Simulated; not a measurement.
# NbAs2: the cost of one run

Code: an electronic-structure code. PAW datasets, plane waves. Calculated at 0 K for a non-magnetic cell.

## (1) The cell

The unstrained cell was relaxed with r2SCAN; in each strained cell the atoms were relaxed again with r2SCAN. Names of k-points are those of the unstrained zone, where strain can split equivalent points. First state: no strain.

It is monoclinic, C2/m (No. 12); a = 9.374 Å, b = 3.418 Å, c = 7.839 Å, β = 119.5° in the conventional setting, 18.22 Å³ an atom. Around Nb lie 8 As at 2.67–2.75 Å and 1 Nb at 3.04 Å; around As lie 1 As at 2.44 Å and 3 Nb at 2.67–2.69 Å; around As lie 5 Nb at 2.71–2.75 Å and 3 As at 2.96–3.06 Å.

Structure file:

```cif
data_structure
_symmetry_space_group_name_H-M 'C2/m'
_symmetry_Int_Tables_number 12
_cell_length_a 9.3740
_cell_length_b 3.4179
_cell_length_c 7.8390
_cell_angle_alpha 90.000
_cell_angle_beta 119.494
_cell_angle_gamma 90.000
_cell_volume 218.61
loop_
_atom_site_label
_atom_site_type_symbol
_atom_site_symmetry_multiplicity
_atom_site_Wyckoff_symbol
_atom_site_fract_x
_atom_site_fract_y
_atom_site_fract_z
_atom_site_occupancy
Nb1 Nb 4 i 0.84252 0.50000 0.30342 1
As1 As 4 i 0.64055 0.00000 0.02874 1
As2 As 4 i 0.09474 0.00000 0.39490 1
```

## (2) No strain: PBE

The input, input.yaml:

```yaml
crystal:
  lattice:
    - [4.6869832572, -1.7089677034, -0.0069353042]
    - [4.6869832572, 1.7089677034, -0.0069353042]
    - [-3.8492513922, 0.0, 6.8288687155]
  atoms:
    - { symbol: Nb, position: [0.8241905299, 0.8608571965, 0.3034201966] }
    - { symbol: Nb, position: [0.1391428035, 0.1758094701, 0.6965798034] }
    - { symbol: As, position: [0.122220133, 0.1588867996, 0.0287382005] }
    - { symbol: As, position: [0.8411132004, 0.877779867, 0.9712617995] }
    - { symbol: As, position: [0.576404911, 0.6130715776, 0.39490487] }
    - { symbol: As, position: [0.3869284224, 0.423595089, 0.60509513] }
kpoints:
  mp_grid: { grid: [8, 8, 4] }
  band_path:
    path:
      - [0.0, 0.0, 0.0]
      - [-0.2938703742, 0.2938703742, 0.0]
      - [-0.7061296258, -0.2938703742, 0.0]
      - [-0.5, -0.5, 0.0]
      - [-0.5, -0.5, 0.5]
      - [-0.731957365, -0.268042635, 0.5]
      - [-0.268042635, 0.268042635, 0.5]
      - [0.0, 0.0, 0.5]
      - [-0.5, 0.0, 0.5]
      - [0.302897, 0.405762, 0.197103]
      - [0.43099, -0.43099, 0.5]
    npoints: 1
hamiltonian:
  xc: pbe
scf:
  occupations: { method: fermi_dirac, width: 0.02 }
  n_extra_bands: 5
output:
  forces: true
  stress: true
  eigenvalues: true
```

The run is started by

```console
$ dft run input.yaml --threads 4 --pin off --max-ram 4608MiB --backend cpu --events-out ev --progress --plain --runs-dir out
```

What time and memory should one allow on 4 threads of Arm Neoverse N1, shared host?

About 14 s, with a peak of 0.65 GiB.
